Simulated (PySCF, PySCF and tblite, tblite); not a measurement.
# PhCHFCOOEt (C10H11FO2): conformers and averaged spectra, part 3 of 4

PySCF and tblite. Atoms count from 0. Earlier steps stand in the parts before.

## Step 10: Shieldings, conformer 2: mPW1PW91/6-31G*

The job: settings as JSON, then the geometry in Å.

```
{"job": {"xc": "mPW1PW91", "basis": "6-31G*", "kind": "nmr", "pop": false}, "charge": 0, "multiplicity": 1}
C      3.748363    -1.259564     0.898199
C      2.866304    -0.139821     0.367051
O      1.625775    -0.649781    -0.130857
C      0.660347    -0.858443     0.746694
O      0.714998    -0.622446     1.924591
C     -0.610832    -1.374592     0.064531
F     -0.294469    -2.091566    -1.062091
C     -1.451872    -0.163538    -0.259549
C     -2.193825     0.438866     0.748557
C     -2.936285     1.572636     0.473232
C     -2.944981     2.105525    -0.805702
C     -2.201955     1.506837    -1.808274
C     -1.448043     0.378151    -1.536699
H      3.276170    -1.729472     1.757437
H      4.708460    -0.853405     1.202960
H      3.907087    -2.009771     0.127534
H      2.655834     0.589052     1.156494
H      3.328079     0.356449    -0.488503
H     -1.133449    -2.054929     0.747625
H     -2.178276     0.022395     1.744497
H     -3.511027     2.040325     1.258426
H     -3.529647     2.988009    -1.018865
H     -2.204455     1.920439    -2.805692
H     -0.864038    -0.091593    -2.313173
```

What it wrote:

```text
coarse grid: 20944 points
cycle   1  E = -637.7025459594  dE =  2.328e+00  |g| = 1.051e+00  |ddm| = 4.869e+00
cycle   2  E = -637.2912220505  dE =  4.113e-01  |g| = 1.823e+00  |ddm| = 2.122e+00
cycle   3  E = -637.9012141473  dE = -6.100e-01  |g| = 3.040e-01  |ddm| = 1.492e+00
cycle   4  E = -637.9188550404  dE = -1.764e-02  |g| = 1.044e-01  |ddm| = 3.268e-01
cycle   5  E = -637.9207017017  dE = -1.847e-03  |g| = 3.049e-02  |ddm| = 8.844e-02
cycle   6  E = -637.9209082972  dE = -2.066e-04  |g| = 7.103e-03  |ddm| = 3.311e-02
cycle   7  E = -637.9209183692  dE = -1.007e-05  |g| = 3.156e-03  |ddm| = 9.376e-03
cycle   8  E = -637.9209210114  dE = -2.642e-06  |g| = 6.641e-04  |ddm| = 3.585e-03
final grid: 205192 points
cycle   9  E = -637.8203560926  dE = -4.079e-05  |g| = 9.664e-03  |ddm| = 2.988e-02
cycle  10  E = -637.8203424564  dE =  1.364e-05  |g| = 1.308e-02  |ddm| = 1.948e-02
cycle  11  E = -637.8203772921  dE = -3.484e-05  |g| = 1.940e-03  |ddm| = 1.078e-02
cycle  12  E = -637.8203780090  dE = -7.169e-07  |g| = 4.754e-04  |ddm| = 1.678e-03
cycle  13  E = -637.8203780488  dE = -3.979e-08  |g| = 1.773e-04  |ddm| = 5.133e-04
cycle  14  E = -637.8203780548  dE = -6.034e-09  |g| = 3.936e-05  |ddm| = 1.628e-04
cycle  15  E = -637.8203780551  dE = -3.197e-10  |g| = 1.221e-05  |ddm| = 4.566e-05
converged SCF energy = -637.8203780551

GIAO shielding tensors (ppm)
atom      isotropic    diamagn.    paramagn.     s11        s22        s33       span
  0 C      180.046     247.781     -67.735    162.269    182.645    195.224     32.955
  1 C      136.210     242.585    -106.375     97.615    133.996    177.017     79.402
  2 O      152.638     399.598    -246.960     -0.567    196.586    261.896    262.463
  3 C       33.518     254.118    -220.600    -54.452     65.143     89.864    144.316
  4 O      -32.363     402.687    -435.050   -270.916   -158.941    332.768    603.684
  5 C      105.062     247.499    -142.437     84.577     92.581    138.027     53.450
  6 F      407.506     473.579     -66.073    380.634    410.833    431.052     50.417
  7 C       65.169     256.695    -191.527    -19.870     43.550    171.826    191.696
  8 C       75.822     263.036    -187.214    -17.439     60.075    184.829    202.268
  9 C       73.797     256.663    -182.866    -22.205     56.970    186.626    208.831
 10 C       73.872     255.762    -181.890    -22.022     56.743    186.895    208.917
 11 C       73.564     257.676    -184.112    -23.030     57.001    186.722    209.752
 12 C       77.388     262.029    -184.641    -17.155     56.178    193.140    210.294
 13 H       30.773      28.772       2.001     25.989     31.246     35.084      9.095
 14 H       31.648      28.025       3.623     27.809     28.538     38.596     10.786
 15 H       31.159      29.031       2.128     27.249     29.793     36.435      9.185
 16 H       27.598      31.439      -3.841     23.216     28.361     31.216      8.000
 17 H       28.600      31.453      -2.853     23.043     29.504     33.252     10.210
 18 H       26.309      30.640      -4.331     22.402     26.868     29.656      7.254
 19 H       24.886      33.385      -8.499     20.883     24.118     29.658      8.775
 20 H       25.006      27.820      -2.814     21.315     25.649     28.054      6.738
 21 H       25.025      25.854      -0.829     21.454     25.948     27.672      6.218
 22 H       24.928      28.783      -3.856     21.218     25.484     28.082      6.864
 23 H       24.698      34.465      -9.766     20.552     23.350     30.194      9.642
```

It took 75 s on 1 thread of Arm Neoverse N1, shared host; peak memory 1 GiB.

In short: HOMO -7.04 eV, LUMO -0.34 eV; dipole 1.29 D.

## Step 11: Single-point energy, conformer 2: PBE0/def2-SVP

The job, as its differences from that of step 10:

```diff
@@ -1,2 +1,2 @@
-{"job": {"xc": "mPW1PW91", "basis": "6-31G*", "kind": "nmr", "pop": false}, "charge": 0, "multiplicity": 1}
+{"job": {"xc": "PBE0", "basis": "def2-SVP", "kind": "sp"}, "charge": 0, "multiplicity": 1}
 C      3.748363    -1.259564     0.898199
```

What it wrote:

```text
coarse grid: 20944 points
cycle   1  E = -636.4995685480  dE =  2.212e+00  |g| = 1.012e+00  |ddm| = 5.702e+00
cycle   2  E = -636.0891124578  dE =  4.105e-01  |g| = 1.795e+00  |ddm| = 2.426e+00
cycle   3  E = -636.6834357871  dE = -5.943e-01  |g| = 2.948e-01  |ddm| = 1.682e+00
cycle   4  E = -636.6996677074  dE = -1.623e-02  |g| = 1.035e-01  |ddm| = 3.471e-01
cycle   5  E = -636.7014937865  dE = -1.826e-03  |g| = 2.809e-02  |ddm| = 9.185e-02
cycle   6  E = -636.7016704225  dE = -1.766e-04  |g| = 7.152e-03  |ddm| = 3.626e-02
cycle   7  E = -636.7016806411  dE = -1.022e-05  |g| = 3.140e-03  |ddm| = 1.057e-02
cycle   8  E = -636.7016832836  dE = -2.642e-06  |g| = 6.271e-04  |ddm| = 3.863e-03
final grid: 205192 points
cycle   9  E = -636.8059423067  dE = -3.935e-05  |g| = 1.309e-02  |ddm| = 5.213e-02
cycle  10  E = -636.8059084014  dE =  3.391e-05  |g| = 1.887e-02  |ddm| = 2.907e-02
cycle  11  E = -636.8059783622  dE = -6.996e-05  |g| = 2.502e-03  |ddm| = 1.681e-02
cycle  12  E = -636.8059796048  dE = -1.243e-06  |g| = 5.540e-04  |ddm| = 2.376e-03
cycle  13  E = -636.8059796605  dE = -5.566e-08  |g| = 1.854e-04  |ddm| = 6.427e-04
cycle  14  E = -636.8059796673  dE = -6.830e-09  |g| = 3.938e-05  |ddm| = 2.104e-04
cycle  15  E = -636.8059796676  dE = -3.099e-10  |g| = 1.553e-05  |ddm| = 6.029e-05
converged SCF energy = -636.8059796676
```

Wall time 48 s (1 thread of Arm Neoverse N1, shared host); peak memory 0.96 GiB.

In short: HOMO -7.25 eV, LUMO -0.59 eV; dipole 1.30 D.

## Step 12: Shieldings, conformer 3: mPW1PW91/6-31G*

The job: settings as JSON, then the geometry in Å.

```
{"job": {"xc": "mPW1PW91", "basis": "6-31G*", "kind": "nmr", "pop": false}, "charge": 0, "multiplicity": 1}
C      3.951517     0.251185     0.690213
C      2.678941    -0.499448     1.033643
O      1.747545    -0.331324    -0.040234
C      0.802043    -1.242313    -0.170563
O      0.646206    -2.199098     0.541824
C     -0.148087    -0.904789    -1.323609
F      0.502071    -0.176642    -2.287783
C     -1.299833    -0.136910    -0.720063
C     -2.268384    -0.824794     0.000250
C     -3.306213    -0.131297     0.595218
C     -3.383283     1.246628     0.471840
C     -2.416057     1.930987    -0.243343
C     -1.368857     1.243839    -0.832998
H      4.398207    -0.157734    -0.211971
H      4.658574     0.162040     1.509779
H      3.730044     1.301399     0.522045
H      2.864096    -1.569575     1.174927
H      2.219287    -0.103885     1.946241
H     -0.488501    -1.836229    -1.792053
H     -2.196973    -1.897333     0.099988
H     -4.056798    -0.667835     1.155801
H     -4.196007     1.785499     0.935530
H     -2.471862     3.004924    -0.340082
H     -0.609412     1.772467    -1.388407
```

What it wrote:

```text
coarse grid: 20944 points
cycle   1  E = -637.7015787603  dE =  2.331e+00  |g| = 1.053e+00  |ddm| = 4.866e+00
cycle   2  E = -637.2885286887  dE =  4.131e-01  |g| = 1.827e+00  |ddm| = 2.132e+00
cycle   3  E = -637.9011845408  dE = -6.127e-01  |g| = 3.016e-01  |ddm| = 1.494e+00
cycle   4  E = -637.9185189232  dE = -1.733e-02  |g| = 1.046e-01  |ddm| = 3.266e-01
cycle   5  E = -637.9203829405  dE = -1.864e-03  |g| = 3.008e-02  |ddm| = 8.820e-02
cycle   6  E = -637.9205842522  dE = -2.013e-04  |g| = 7.074e-03  |ddm| = 3.294e-02
cycle   7  E = -637.9205942420  dE = -9.990e-06  |g| = 3.140e-03  |ddm| = 9.341e-03
final grid: 205192 points
cycle   8  E = -637.8201578763  dE = -3.828e-05  |g| = 1.083e-02  |ddm| = 3.451e-02
cycle   9  E = -637.8201185513  dE =  3.932e-05  |g| = 1.713e-02  |ddm| = 2.615e-02
cycle  10  E = -637.8201853158  dE = -6.676e-05  |g| = 2.374e-03  |ddm| = 1.657e-02
cycle  11  E = -637.8201866315  dE = -1.316e-06  |g| = 4.477e-04  |ddm| = 2.287e-03
cycle  12  E = -637.8201866627  dE = -3.119e-08  |g| = 2.183e-04  |ddm| = 5.395e-04
cycle  13  E = -637.8201866721  dE = -9.394e-09  |g| = 6.071e-05  |ddm| = 2.238e-04
cycle  14  E = -637.8201866729  dE = -7.890e-10  |g| = 1.990e-05  |ddm| = 7.289e-05
converged SCF energy = -637.8201866729

GIAO shielding tensors (ppm)
atom      isotropic    diamagn.    paramagn.     s11        s22        s33       span
  0 C      180.674     248.072     -67.398    167.202    180.709    194.110     26.908
  1 C      136.457     241.645    -105.187    107.942    126.418    175.012     67.070
  2 O      153.132     399.567    -246.435     -6.249    226.506    239.139    245.387
  3 C       33.646     253.267    -219.621    -54.414     65.848     89.503    143.917
  4 O      -37.075     402.475    -439.551   -275.277   -162.886    326.937    602.214
  5 C      105.126     246.332    -141.205     84.525     92.266    138.587     54.063
  6 F      409.120     474.527     -65.408    381.658    411.882    433.818     52.160
  7 C       65.313     256.865    -191.552    -19.964     44.385    171.518    191.482
  8 C       75.774     262.841    -187.067    -17.464     59.260    185.526    202.990
  9 C       73.771     256.636    -182.865    -22.294     56.908    186.699    208.993
 10 C       73.979     255.947    -181.968    -21.852     56.882    186.907    208.759
 11 C       73.616     257.949    -184.333    -22.968     57.097    186.719    209.687
 12 C       77.704     262.269    -184.564    -16.891     56.638    193.365    210.256
 13 H       31.086      29.269       1.817     27.417     29.462     36.380      8.964
 14 H       31.462      28.375       3.087     27.311     28.859     38.216     10.905
 15 H       30.904      30.593       0.310     26.693     30.032     35.987      9.294
 16 H       27.592      30.104      -2.513     22.157     29.297     31.321      9.164
 17 H       28.771      31.719      -2.948     23.637     29.392     33.283      9.646
 18 H       26.288      30.040      -3.753     22.138     26.982     29.743      7.605
 19 H       24.836      32.973      -8.137     20.789     24.069     29.650      8.860
 20 H       24.995      27.658      -2.662     21.311     25.646     28.029      6.719
 21 H       25.025      26.100      -1.075     21.458     25.953     27.664      6.207
 22 H       24.922      29.197      -4.275     21.224     25.460     28.082      6.857
 23 H       24.708      34.723     -10.015     20.605     23.355     30.163      9.559
```

It took 74 s on 1 thread of Arm Neoverse N1, shared host; peak memory 1 GiB.

In short: HOMO -7.03 eV, LUMO -0.32 eV; dipole 1.46 D.

## Step 13: Single-point energy, conformer 3: PBE0/def2-SVP

The job, as its differences from that of step 12:

```diff
@@ -1,2 +1,2 @@
-{"job": {"xc": "mPW1PW91", "basis": "6-31G*", "kind": "nmr", "pop": false}, "charge": 0, "multiplicity": 1}
+{"job": {"xc": "PBE0", "basis": "def2-SVP", "kind": "sp"}, "charge": 0, "multiplicity": 1}
 C      3.951517     0.251185     0.690213
```

What it wrote:

```text
coarse grid: 20944 points
cycle   1  E = -636.4983426937  dE =  2.216e+00  |g| = 1.014e+00  |ddm| = 5.699e+00
cycle   2  E = -636.0852992372  dE =  4.130e-01  |g| = 1.800e+00  |ddm| = 2.452e+00
cycle   3  E = -636.6832687557  dE = -5.980e-01  |g| = 2.933e-01  |ddm| = 1.700e+00
cycle   4  E = -636.6993023361  dE = -1.603e-02  |g| = 1.037e-01  |ddm| = 3.467e-01
cycle   5  E = -636.7011437899  dE = -1.841e-03  |g| = 2.775e-02  |ddm| = 9.254e-02
cycle   6  E = -636.7013163870  dE = -1.726e-04  |g| = 7.115e-03  |ddm| = 3.631e-02
cycle   7  E = -636.7013264774  dE = -1.009e-05  |g| = 3.143e-03  |ddm| = 1.051e-02
cycle   8  E = -636.7013291147  dE = -2.637e-06  |g| = 6.300e-04  |ddm| = 3.849e-03
final grid: 205192 points
cycle   9  E = -636.8057598127  dE = -4.377e-05  |g| = 1.309e-02  |ddm| = 5.437e-02
cycle  10  E = -636.8057252034  dE =  3.461e-05  |g| = 1.895e-02  |ddm| = 2.906e-02
cycle  11  E = -636.8057958570  dE = -7.065e-05  |g| = 2.747e-03  |ddm| = 1.715e-02
cycle  12  E = -636.8057973454  dE = -1.488e-06  |g| = 5.731e-04  |ddm| = 2.568e-03
cycle  13  E = -636.8057974049  dE = -5.945e-08  |g| = 1.858e-04  |ddm| = 6.685e-04
cycle  14  E = -636.8057974118  dE = -6.893e-09  |g| = 4.124e-05  |ddm| = 2.164e-04
cycle  15  E = -636.8057974121  dE = -3.379e-10  |g| = 1.512e-05  |ddm| = 6.130e-05
converged SCF energy = -636.8057974121
```

It took 43 s on 1 thread of Arm Neoverse N1, shared host; peak memory 0.91 GiB.

Key values: HOMO -7.25 eV, LUMO -0.57 eV; dipole 1.46 D.

## Step 14: Shieldings, conformer 4: mPW1PW91/6-31G*

The job: settings as JSON, then the geometry in Å.

```
{"job": {"xc": "mPW1PW91", "basis": "6-31G*", "kind": "nmr", "pop": false}, "charge": 0, "multiplicity": 1}
C      2.685459     0.446800     1.198421
C      2.819003    -0.727316     0.240471
O      1.546471    -1.093193    -0.306485
C      1.105986    -0.373121    -1.338301
O      1.714657     0.497181    -1.890342
C     -0.329861    -0.791514    -1.666156
F     -0.615496    -0.478128    -2.970288
C     -1.214459    -0.036272    -0.704713
C     -1.518042    -0.585826     0.533898
C     -2.284711     0.129857     1.435812
C     -2.749730     1.392547     1.106004
C     -2.443689     1.941154    -0.127698
C     -1.671127     1.233011    -1.031527
H      2.355939     1.331650     0.659480
H      3.647552     0.652572     1.658319
H      1.959752     0.218078     1.975338
H      3.497672    -0.476218    -0.580583
H      3.170291    -1.622671     0.756223
H     -0.440308    -1.876182    -1.557750
H     -1.150017    -1.568821     0.788604
H     -2.522182    -0.300166     2.397533
H     -3.349643     1.947810     1.811645
H     -2.802038     2.926067    -0.386821
H     -1.423213     1.654418    -1.993527
```

What it wrote:

```text
coarse grid: 20944 points
cycle   1  E = -637.6983951773  dE =  2.326e+00  |g| = 1.055e+00  |ddm| = 4.873e+00
cycle   2  E = -637.2248380730  dE =  4.736e-01  |g| = 1.913e+00  |ddm| = 2.240e+00
cycle   3  E = -637.8973783102  dE = -6.725e-01  |g| = 3.241e-01  |ddm| = 1.623e+00
cycle   4  E = -637.9173820050  dE = -2.000e-02  |g| = 1.074e-01  |ddm| = 3.379e-01
cycle   5  E = -637.9193548483  dE = -1.973e-03  |g| = 3.112e-02  |ddm| = 8.931e-02
cycle   6  E = -637.9195699458  dE = -2.151e-04  |g| = 6.572e-03  |ddm| = 3.267e-02
cycle   7  E = -637.9195784636  dE = -8.518e-06  |g| = 2.686e-03  |ddm| = 8.611e-03
final grid: 205192 points
cycle   8  E = -637.8200717912  dE = -4.057e-05  |g| = 1.104e-02  |ddm| = 3.585e-02
cycle   9  E = -637.8200373628  dE =  3.443e-05  |g| = 1.684e-02  |ddm| = 2.531e-02
cycle  10  E = -637.8200996469  dE = -6.228e-05  |g| = 2.493e-03  |ddm| = 1.568e-02
cycle  11  E = -637.8201010640  dE = -1.417e-06  |g| = 4.999e-04  |ddm| = 2.414e-03
cycle  12  E = -637.8201011054  dE = -4.137e-08  |g| = 2.179e-04  |ddm| = 5.335e-04
cycle  13  E = -637.8201011147  dE = -9.305e-09  |g| = 6.076e-05  |ddm| = 2.273e-04
cycle  14  E = -637.8201011155  dE = -8.035e-10  |g| = 2.255e-05  |ddm| = 7.959e-05
converged SCF energy = -637.8201011155

GIAO shielding tensors (ppm)
atom      isotropic    diamagn.    paramagn.     s11        s22        s33       span
  0 C      181.250     251.591     -70.342    163.258    185.747    194.744     31.486
  1 C      136.630     239.109    -102.480     98.250    134.509    177.130     78.880
  2 O      156.271     402.887    -246.616      9.599    210.860    248.353    238.754
  3 C       34.802     253.546    -218.743    -54.695     71.078     88.025    142.719
  4 O      -36.003     399.860    -435.863   -285.105   -171.031    348.126    633.232
  5 C      106.155     251.278    -145.124     82.161     92.919    143.385     61.223
  6 F      403.990     466.654     -62.663    379.292    412.688    419.990     40.698
  7 C       64.965     256.826    -191.861    -20.430     41.724    173.600    194.030
  8 C       75.357     263.706    -188.349    -17.290     60.968    182.394    199.684
  9 C       74.175     258.238    -184.063    -21.775     57.839    186.462    208.237
 10 C       73.676     256.697    -183.021    -22.216     56.280    186.963    209.179
 11 C       73.161     257.432    -184.271    -23.252     55.773    186.962    210.213
 12 C       75.901     260.947    -185.046    -18.892     53.798    192.796    211.688
 13 H       31.260      32.828      -1.568     27.615     31.599     34.566      6.951
 14 H       31.910      30.323       1.587     27.718     28.834     39.178     11.460
 15 H       31.728      32.999      -1.270     27.517     31.428     36.240      8.723
 16 H       27.471      28.588      -1.117     23.257     27.121     32.034      8.777
 17 H       28.659      29.323      -0.664     23.609     28.422     33.947     10.338
 18 H       26.414      31.408      -4.994     22.665     26.967     29.609      6.943
 19 H       25.004      34.890      -9.886     21.908     23.813     29.290      7.381
 20 H       25.021      29.964      -4.943     21.514     25.527     28.022      6.509
 21 H       25.012      27.040      -2.028     21.484     25.926     27.625      6.141
 22 H       24.897      27.921      -3.024     21.217     25.574     27.900      6.684
 23 H       24.533      32.213      -7.680     20.339     23.407     29.853      9.513
```

Wall time 76 s (1 thread of Arm Neoverse N1, shared host); peak memory 1 GiB.

Key values: HOMO -7.05 eV, LUMO -0.41 eV; dipole 3.27 D.

## Step 15: Single-point energy, conformer 4: PBE0/def2-SVP

The job, as its differences from that of step 14:

```diff
@@ -1,2 +1,2 @@
-{"job": {"xc": "mPW1PW91", "basis": "6-31G*", "kind": "nmr", "pop": false}, "charge": 0, "multiplicity": 1}
+{"job": {"xc": "PBE0", "basis": "def2-SVP", "kind": "sp"}, "charge": 0, "multiplicity": 1}
 C      2.685459     0.446800     1.198421
```

What it wrote:

```text
coarse grid: 20944 points
cycle   1  E = -636.4964495527  dE =  2.209e+00  |g| = 1.014e+00  |ddm| = 5.719e+00
cycle   2  E = -636.0303047002  dE =  4.661e-01  |g| = 1.876e+00  |ddm| = 2.579e+00
cycle   3  E = -636.6808190916  dE = -6.505e-01  |g| = 3.097e-01  |ddm| = 1.845e+00
cycle   4  E = -636.6987149369  dE = -1.790e-02  |g| = 1.062e-01  |ddm| = 3.555e-01
cycle   5  E = -636.7006551094  dE = -1.940e-03  |g| = 2.845e-02  |ddm| = 9.304e-02
cycle   6  E = -636.7008352551  dE = -1.801e-04  |g| = 6.631e-03  |ddm| = 3.524e-02
cycle   7  E = -636.7008439401  dE = -8.685e-06  |g| = 2.630e-03  |ddm| = 9.881e-03
final grid: 205192 points
cycle   8  E = -636.8059255385  dE = -4.052e-05  |g| = 1.429e-02  |ddm| = 5.523e-02
cycle   9  E = -636.8058664259  dE =  5.911e-05  |g| = 2.223e-02  |ddm| = 3.479e-02
cycle  10  E = -636.8059688930  dE = -1.025e-04  |g| = 3.020e-03  |ddm| = 2.172e-02
cycle  11  E = -636.8059709042  dE = -2.011e-06  |g| = 5.800e-04  |ddm| = 3.112e-03
cycle  12  E = -636.8059709616  dE = -5.743e-08  |g| = 2.260e-04  |ddm| = 6.531e-04
cycle  13  E = -636.8059709719  dE = -1.024e-08  |g| = 6.234e-05  |ddm| = 2.833e-04
cycle  14  E = -636.8059709727  dE = -8.697e-10  |g| = 2.577e-05  |ddm| = 9.913e-05
converged SCF energy = -636.8059709727
```

Wall time 46 s (1 thread of Arm Neoverse N1, shared host); peak memory 0.92 GiB.

This run: HOMO -7.27 eV, LUMO -0.66 eV; dipole 3.34 D.

(Part 3 of 4 ends here.)
